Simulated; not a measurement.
# AlGaHS (quartet): from a generated start to a stationary point

Computed with an electronic-structure code, Gaussian basis. Level: UKS PBE0/def2-TZVP.

**1. Starting geometry**

4 atoms, charge 0, spin multiplicity 4.

Atoms are counted from 1 here; the program's logs count them from 0.

Bond lengths: Al1–Ga2 2.584 Å, Al1–H4 1.582 Å, Ga2–S3 2.279 Å. Angles: Ga2–Al1–H4 166.6°, Al1–Ga2–S3 116.0°.

The start was built by rule and, where that kept it together, relaxed with GFN2-xTB. Sticks and bond lists go by distance. No spin-orbit coupling is included. 

**2. Relaxation**

Input file in.yaml:

```yaml
crystal:
  periodic: [false, false, false]
  atoms:
    - {symbol: Al, position_ang: [-2.251303, 0.552515, 0.002477]}
    - {symbol: Ga, position_ang: [0.061612, -0.598958, -0.003744]}
    - {symbol: S, position_ang: [1.869349, 0.788211, 0.005795]}
    - {symbol: H, position_ang: [-3.465289, 1.566997, 0.008324]}
basis:
  gaussian: {orbitals: def2-TZVP}
magnetization: {spin_polarized: true, initial_magnetization: 3}
hamiltonian: {xc: pbe0}
relax: {f_tol: 0.004, max_steps: 80}
```

Launch:

```
dft run in.yaml --threads 1 --pin off --events-out ev --progress --plain --max-ram 2176MiB
```

**Question.** How long does this run take on 1 thread of Intel Xeon Platinum 8375C at 2.90GHz, shared host, and how much memory does it need?

About 6.8 min, with a peak of 0.57 GiB.
